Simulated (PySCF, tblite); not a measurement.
# C6H12BF: geometry, infrared bands and NMR shifts

What infrared bands and NMR shifts should C6H12BF (`FC[C@@H]1BCCCC1`) show?

Computed with tblite 0.8.0 and PySCF 2.14.0, with density-fitted response routines of our own, on a single molecule in the gas phase. Atoms count from 0, in the outputs and in this text.

## 1. The starting structure

20 atoms, charge 0, multiplicity 1; geometry from: force field or distance geometry start.

Bonds of the start (Å): F0–C1 1.39, C1–C2 1.55, C2–B3 1.61, B3–C4 1.59, C4–C5 1.54, C5–C6 1.53, C6–C7 1.53, C7–C2 1.54, C1–H8 1.11, C1–H9 1.10, C2–H10 1.10, B3–H11 1.17, C4–H12 1.11, C4–H13 1.12, C5–H14 1.11, C5–H15 1.10, C6–H16 1.12, C6–H17 1.11, C7–H18 1.12, C7–H19 1.11.

## 2. Geometry optimisation with GFN2-xTB

The job: settings as JSON, then the geometry in Å.

```
{"job": {"kind": "relax", "xc": "GFN2-xTB", "basis": "xTB"}, "charge": 0, "multiplicity": 1}
F     -2.854000    -1.602100     0.641000
C     -2.452500    -0.336400     0.233300
C     -0.937600    -0.175500     0.510300
B     -0.465800     1.319300     0.133900
C      1.107400     1.555600     0.121300
C      1.802200     0.427600    -0.659700
C      1.399700    -0.961100    -0.144700
C     -0.110000    -1.192800    -0.290600
H     -3.020100     0.410900     0.820400
H     -2.678200    -0.213200    -0.833400
H     -0.761600    -0.330500     1.589900
H     -1.210600     2.103900    -0.319600
H      1.478800     1.583900     1.169100
H      1.329100     2.534100    -0.368900
H      2.903700     0.555100    -0.547800
H      1.562600     0.509900    -1.727900
H      1.690800    -1.066800     0.930600
H      1.943700    -1.744300    -0.721400
H     -0.353700    -2.219400     0.070000
H     -0.379100    -1.147400    -1.368100
```

Launch:

```console
OMP_NUM_THREADS=1 python probes_run.py task.json out
```

The driver reads the jobs from task.json and runs them one after another.

Standard output:

```text
step      E/eV     max force
  0    -678.25494    1.163
  1    -678.34083    0.477
  2    -678.37650    0.356
  3    -678.39143    0.235
  4    -678.39623    0.137
  5    -678.39854    0.133
  6    -678.40182    0.161
  7    -678.40468    0.166
  8    -678.40672    0.108
  9    -678.40831    0.117
 10    -678.41039    0.118
 11    -678.41306    0.174
 12    -678.41576    0.169
 13    -678.41788    0.111
 14    -678.41975    0.110
 15    -678.42199    0.164
 16    -678.42454    0.182
 17    -678.42655    0.109
 18    -678.42771    0.082
 19    -678.42844    0.074
 20    -678.42917    0.098
 21    -678.42990    0.078
 22    -678.43048    0.064
 23    -678.43097    0.072
 24    -678.43153    0.077
 25    -678.43235    0.096
 26    -678.43337    0.075
 27    -678.43439    0.078
 28    -678.43522    0.078
 29    -678.43599    0.078
 30    -678.43695    0.079
 31    -678.43820    0.079
 32    -678.43955    0.087
 33    -678.44076    0.081
 34    -678.44184    0.078
 35    -678.44285    0.081
 36    -678.44394    0.086
 37    -678.44505    0.088
 38    -678.44603    0.078
 39    -678.44689    0.085
 40    -678.44750    0.070
 41    -678.44848    0.100
 42    -678.44929    0.092
 43    -678.44999    0.044
 44    -678.45018    0.041
 45    -678.45044    0.047
 46    -678.45061    0.047
 47    -678.45079    0.028
 48    -678.45092    0.023
 49    -678.45104    0.027
 50    -678.45115    0.036
 51    -678.45127    0.029
 52    -678.45138    0.027
 53    -678.45148    0.023
 54    -678.45157    0.023
 55    -678.45168    0.027
 56    -678.45183    0.036
 57    -678.45200    0.041
 58    -678.45219    0.041
 59    -678.45238    0.032
 60    -678.45256    0.030
 61    -678.45274    0.033
 62    -678.45294    0.037
 63    -678.45316    0.036
 64    -678.45344    0.044
 65    -678.45379    0.051
 66    -678.45415    0.046
 67    -678.45444    0.035
 68    -678.45463    0.028
 69    -678.45474    0.024
 70    -678.45482    0.021
 71    -678.45488    0.023
 72    -678.45495    0.018
 73    -678.45500    0.013
 74    -678.45502    0.009
```

Along the way: (not every step is listed)

```
step  energy from step 0 (eV)  largest force (eV/Å)
   0                   0.0000                1.1630
   1                  -0.0859                0.4773
   2                  -0.1216                0.3556
   3                  -0.1365                0.2347
   4                  -0.1413                0.1370
   5                  -0.1436                0.1329
   6                  -0.1469                0.1607
   7                  -0.1497                0.1656
   8                  -0.1518                0.1085
  14                  -0.1648                0.1097
  20                  -0.1742                0.0979
  26                  -0.1784                0.0753
  32                  -0.1846                0.0870
  38                  -0.1911                0.0779
  44                  -0.1952                0.0412
  50                  -0.1962                0.0359
  56                  -0.1969                0.0358
  62                  -0.1980                0.0368
  68                  -0.1997                0.0279
  69                  -0.1998                0.0242
  70                  -0.1999                0.0211
  71                  -0.1999                0.0229
  72                  -0.2000                0.0179
  73                  -0.2001                0.0126
  74                  -0.2001                0.0093
```

Distances of close pairs at the start and the end, largest changes first:

```
  bond  before (Å)  after (Å)  change (Å)
 C2–B3       1.612      1.578      -0.034
C6–H16       1.119      1.093      -0.026
C4–H13       1.117      1.092      -0.024
 C1–C2       1.548      1.525      -0.024
C7–H18       1.115      1.092      -0.023
C6–H17       1.114      1.092      -0.022
C5–H14       1.114      1.093      -0.022
 B3–C4       1.591      1.570      -0.021
```

The end geometry stands in the next job.

## 3. Vibrational analysis with GFN2-xTB

The job: settings as JSON, then the geometry in Å.

```
{"job": {"kind": "ir", "xc": "GFN2-xTB", "basis": "xTB"}, "charge": 0, "multiplicity": 1}
F     -2.859224    -1.590824     0.603709
C     -2.433447    -0.356151     0.155630
C     -0.949932    -0.151820     0.443018
B     -0.441088     1.330554     0.255435
C      1.090077     1.559998    -0.004518
C      1.810384     0.389458    -0.685566
C      1.387927    -0.950221    -0.090101
C     -0.102524    -1.197634    -0.299562
H     -3.050957     0.385584     0.671442
H     -2.643457    -0.332464    -0.918468
H     -0.820104    -0.343817     1.519798
H     -1.172595     2.234432     0.401392
H      1.538486     1.707587     0.986013
H      1.298559     2.482532    -0.550979
H      2.892567     0.509402    -0.593414
H      1.570259     0.395716    -1.751315
H      1.614057    -0.962244     0.978709
H      1.958970    -1.753660    -0.560908
H     -0.366308    -2.199839     0.045209
H     -0.326797    -1.145908    -1.367950
```

Standard output:

```text
mode    cm-1     km/mol
  1      71.9      1.84
  2     107.5      4.08
  3     154.5      1.49
  4     198.8      6.09
  5     299.5      0.49
  6     327.6      0.93
  7     354.6      0.75
  8     428.5      1.60
  9     453.9      4.86
 10     518.8      7.07
 11     662.6     22.07
 12     730.1     30.77
 13     818.5     57.96
 14     856.4      2.07
 15     888.4      5.87
 16     899.0     25.42
 17     929.2      4.77
 18     933.8      1.63
 19     997.8     58.75
 20    1005.8     77.36
 21    1028.9      6.21
 22    1064.3      1.93
 23    1081.8      4.31
 24    1130.0      7.44
 25    1143.5     16.12
 26    1151.7     53.17
 27    1172.6      4.32
 28    1210.0     12.45
 29    1229.7     47.89
 30    1237.2      0.80
 31    1258.8     14.20
 32    1284.8      4.51
 33    1306.5     13.16
 34    1329.0     25.02
 35    1342.4      9.53
 36    1351.2      2.17
 37    1357.2      0.92
 38    1450.4      0.06
 39    1456.7      9.05
 40    1489.2      0.67
 41    1494.5      1.34
 42    1507.1      0.09
 43    2628.1    147.26
 44    2870.7     16.90
 45    2914.4     19.86
 46    2944.5     36.06
 47    2952.4     37.04
 48    2959.0     35.07
 49    2961.1     10.84
 50    2967.3     32.67
 51    2974.8     34.02
 52    2980.6     77.64
 53    2983.4    123.42
 54    2985.0     74.68
```

Which atoms move in the most intense modes:

```
cm⁻¹  km/mol                                   atoms
 818    58.0                        B3 20 %, C2 10 %
 998    58.8              C1 19 %, F0 14 %, H11 14 %
1006    77.4              C1 28 %, F0 20 %, H10 12 %
1152    53.2               B3 23 %, C4 13 %, C5 12 %
2628   147.3                                H11 92 %
2981    77.6  H16 32 %, H19 20 %, H17 18 %, H18 14 %
2983   123.4            H15 40 %, H13 21 %, H16 16 %
2985    74.7            H18 41 %, H17 26 %, H19 14 %
```

## 4. Shielding tensors: PBE0/pcSseg-1

Settings changed since step 3:

```diff
@@ -1,2 +1,2 @@
-{"job": {"kind": "ir", "xc": "GFN2-xTB", "basis": "xTB"}, "charge": 0, "multiplicity": 1}
+{"job": {"kind": "nmr", "xc": "PBE0", "basis": "pcSseg-1"}, "charge": 0, "multiplicity": 1}
 F     -2.859224    -1.590824     0.603709
```

Level: GIAO PBE0/pcSseg-1 NMR shielding, non-relativistic, gas phase.

Standard output:

```text
coarse grid: 16128 points
cycle   1  E = -359.9633062041  dE =  8.138e-01  |g| = 5.778e-01  |ddm| = 3.806e+00
cycle   2  E = -359.9318881567  dE =  3.142e-02  |g| = 7.406e-01  |ddm| = 1.015e+00
cycle   3  E = -360.0350993483  dE = -1.032e-01  |g| = 5.810e-02  |ddm| = 5.792e-01
cycle   4  E = -360.0356089612  dE = -5.096e-04  |g| = 2.762e-02  |ddm| = 6.038e-02
cycle   5  E = -360.0357631384  dE = -1.542e-04  |g| = 7.642e-03  |ddm| = 2.763e-02
cycle   6  E = -360.0357749526  dE = -1.181e-05  |g| = 1.675e-03  |ddm| = 8.224e-03
cycle   7  E = -360.0357755380  dE = -5.854e-07  |g| = 3.132e-04  |ddm| = 1.581e-03
final grid: 154528 points
cycle   8  E = -360.0893491865  dE = -6.034e-05  |g| = 9.336e-03  |ddm| = 3.861e-02
cycle   9  E = -360.0893376224  dE =  1.156e-05  |g| = 1.195e-02  |ddm| = 1.843e-02
cycle  10  E = -360.0893711159  dE = -3.349e-05  |g| = 1.023e-03  |ddm| = 1.021e-02
cycle  11  E = -360.0893712773  dE = -1.613e-07  |g| = 2.882e-04  |ddm| = 9.771e-04
cycle  12  E = -360.0893712892  dE = -1.196e-08  |g| = 6.769e-05  |ddm| = 2.407e-04
cycle  13  E = -360.0893712901  dE = -8.582e-10  |g| = 2.446e-05  |ddm| = 7.304e-05
converged SCF energy = -360.0893712901

GIAO shielding tensors (ppm)
atom      isotropic    diamagn.    paramagn.     s11        s22        s33       span
  0 F      415.132     472.076     -56.944    367.479    422.521    455.397     87.918
  1 C       95.694     240.306    -144.612     54.945     84.591    147.547     92.603
  2 C      138.714     251.449    -112.736    114.475    138.653    163.012     48.537
  3 B       11.821     189.065    -177.243    -67.499    -21.046    124.008    191.507
  4 C      157.024     250.955     -93.931    134.179    153.126    183.766     49.587
  5 C      158.518     246.963     -88.445    147.809    154.761    172.985     25.176
  6 C      156.368     247.251     -90.883    152.664    157.957    158.483      5.819
  7 C      154.612     247.740     -93.128    136.190    157.391    170.256     34.066
  8 H       26.371      27.974      -1.604     21.718     26.721     30.672      8.954
  9 H       27.096      28.677      -1.581     22.838     27.848     30.603      7.764
 10 H       30.332      31.783      -1.451     25.603     30.603     34.790      9.187
 11 H       23.834      30.216      -6.382     17.838     26.623     27.040      9.201
 12 H       30.810      30.052       0.758     26.353     29.072     37.005     10.651
 13 H       29.588      29.517       0.071     24.776     28.137     35.853     11.077
 14 H       29.682      29.542       0.140     24.499     28.178     36.369     11.870
 15 H       30.357      30.903      -0.546     26.419     28.905     35.747      9.328
 16 H       30.269      31.658      -1.389     26.311     29.130     35.366      9.054
 17 H       29.673      30.076      -0.403     24.583     28.191     36.245     11.661
 18 H       29.140      31.158      -2.018     23.498     29.404     34.517     11.018
 19 H       30.551      32.231      -1.680     26.285     30.075     35.294      9.008
```

Run time: 27 s. Hardware: 1 thread of Intel Xeon 6975P-C, shared host; peak memory 0.87 GiB.

Shifts follow as δ = σ(reference) − σ, with reference shieldings (ppm) from runs at the same level and on the same kind of geometry: ¹H TMS 31.72, ¹³C TMS 186.9, ¹⁹F CFCl3 170.9, ¹¹B BF3·OEt2 100.1. The references are single molecules in the gas phase, so shifts against H2O, NH3, PH3, H3PO4 or CFCl3 are not on the usual liquid scales and can be off by tens of ppm.

```
atoms                                              environment  σ (ppm)  δ (ppm)  δ scaled to CDCl3
   C1                                      sp3 CH2 bonded to F     95.7     91.2               87.1
   C2                                       sp3 CH bonded to B    138.7     48.2               45.1
   C7                                        sp3 CH2 in a ring    154.6     32.3               29.6
   C6                                        sp3 CH2 in a ring    156.4     30.6               27.9
   C4                                      sp3 CH2 bonded to B    157.0     29.9               27.3
   C5                                        sp3 CH2 in a ring    158.5     28.4               25.8
  H11  hydrogen on a boron bonded to 2 C, in a 6-membered ring    23.83     7.88                  –
   H8                       hydrogen on an sp3 CH2 bonded to F    26.37     5.35               5.15
   H9                       hydrogen on an sp3 CH2 bonded to F    27.10     4.62               4.46
  H18                         hydrogen on an sp3 CH2 in a ring    29.14     2.58               2.53
  H13                       hydrogen on an sp3 CH2 bonded to B    29.59     2.13               2.11
  H17                         hydrogen on an sp3 CH2 in a ring    29.67     2.04               2.03
  H14                         hydrogen on an sp3 CH2 in a ring    29.68     2.04               2.02
  H16                         hydrogen on an sp3 CH2 in a ring    30.27     1.45               1.47
  H10                        hydrogen on an sp3 CH bonded to B    30.33     1.39               1.41
  H15                         hydrogen on an sp3 CH2 in a ring    30.36     1.36               1.39
  H19                         hydrogen on an sp3 CH2 in a ring    30.55     1.17               1.20
  H12                       hydrogen on an sp3 CH2 bonded to B    30.81     0.91               0.96
   F0                                fluorine on an sp3 carbon    415.1   -244.2                  –
   B3             boron bonded to 2 C, H, in a 6-membered ring     11.8     88.2                  –
```

The scaled column applies a straight-line fit of computed shieldings to shifts measured in CDCl3, and one for carbons that bear F (root-mean-square error 0.16 ppm for H, 1.9 ppm for C).

Charges from the same density, by scheme (e):

```
atoms  Mulliken    IAO  Hirshfeld  ESP fit
   F0     -0.35  -0.34      -0.13    -0.25
   C1      0.25   0.05       0.02    -0.03
   C2     -0.58  -0.27      -0.10     0.15
   B3      0.43   0.19       0.18     0.20
   C4     -0.47  -0.41      -0.14    -0.12
   C5     -0.21  -0.25      -0.07     0.03
   C6     -0.21  -0.25      -0.07    -0.06
   C7     -0.18  -0.25      -0.07    -0.09
```

Mayer bond orders: F0–C1 0.87, C1–C2 1.05, C2–B3 0.93, B3–C4 1.00, C4–C5 1.05, C5–C6 1.04, C6–C7 1.04, C7–C2 1.00.

Ring of atoms C2, B3, C4, C5, C6, C7: NICS(0) 1.6, NICS(1) -1.2, NICS(1)zz 3.0 ppm (means of both faces).

Orbitals, density, ELF and potential are computed afterwards from the orbital file.

Frontier orbitals at PBE0/pcSseg-1, with the share of their density that lies nearest to each atom:

```
orbital  energy (eV)                                     lies on
   HOMO        -8.12                   B3 15 %; C2 15 %; C4 11 %
   LUMO        -1.18  B3 52 %; H11 15 %; H10, H12 about 7 % each
```

ELF in a plane through or near 12 of the atoms.

Ten even steps from '0' (0.00) to '9' (1.00):
```
0000000000000000000000000000
0000000000000000000000000000
0000000000000012100000000000
0000000000000499981000000000
0000000155200899993000000000
0000000478512799991001100000
0000000378667238840399940000
0000000144939392611899970000
0000011147368459854899820000
0000699866830266179124000000
0000899973751268567477752000
0000599848738734720284873000
0000023015328711730388851000
0000000069985469991044310000
0000000399992159994000000000
0000000299981018982000000000
0000000014510000000000000000
0000000000000000000000000000
0000000000000000000000000000
0000000000000000000000000000
```
The map spans 11.6 Å across and 10.2 Å up, centred on the molecule. Atoms in the plane (x, y in Å): F0 (3.2, -0.8), C1 (2.4, 0.2), C2 (1.0, 0.1), B3 (0.1, 1.4), C4 (-1.4, 1.3), C6 (-1.1, -1.2), C7 (0.3, -1.2), H8 (2.9, 1.1), H11 (0.7, 2.5), H14 (-3.0, -0.2), H17 (-1.5, -2.2), H18 (0.9, -2.0).

On the surface of density 0.002 e/bohr³ the electrostatic potential runs from -1.20 V near F0 to 1.35 V near B3.

## 5. Summary of results

```
                                   quantity                                                                       value
  strongest single infrared mode (GFN2-xTB)                                                       2628 cm⁻¹, 147 km/mol
               zero-point energy (GFN2-xTB)                                                              107.0 kcal/mol
     ¹³C shifts against TMS (PBE0/pcSseg-1)                                      91.2, 48.2, 32.3, 30.6, 29.9, 28.4 ppm
      ¹H shifts against TMS (PBE0/pcSseg-1)  7.88, 5.35, 4.62, 2.58, 2.13, 2.04, 2.04, 1.45, 1.39, 1.36, 1.17, 0.91 ppm
   ¹⁹F shifts against CFCl3 (PBE0/pcSseg-1)                                                                  -244.2 ppm
¹¹B shifts against BF3·OEt2 (PBE0/pcSseg-1)                                                                    88.2 ppm
      surface potential, least and greatest                                                          -1.20 V and 1.35 V
```

**Reading.** Over 74 steps the energy fell by 0.200 eV; of the close pairs, C2–B3 changed most, 1.612 to 1.578 Å. No mode is imaginary among the 54: a minimum at this level. The strongest single mode, at 2628 cm⁻¹, moves mainly H11. Unscaled tight-binding wavenumbers are off by several per cent, some by more. Its intensities can rank the bands wrongly. The most deshielded carbon is C1 (sp3 CH2 bonded to F), at 91.2 ppm: deshielded by the electronegative neighbour. At PBE0/pcSseg-1: Shielding is most anisotropic at B3 (span 192 ppm, paramagnetic term -177 ppm). By nearest atom (PBE0/pcSseg-1), the HOMO sits on B3 15 %; C2 15 % and the LUMO on B3 52 %; H11 15 %.
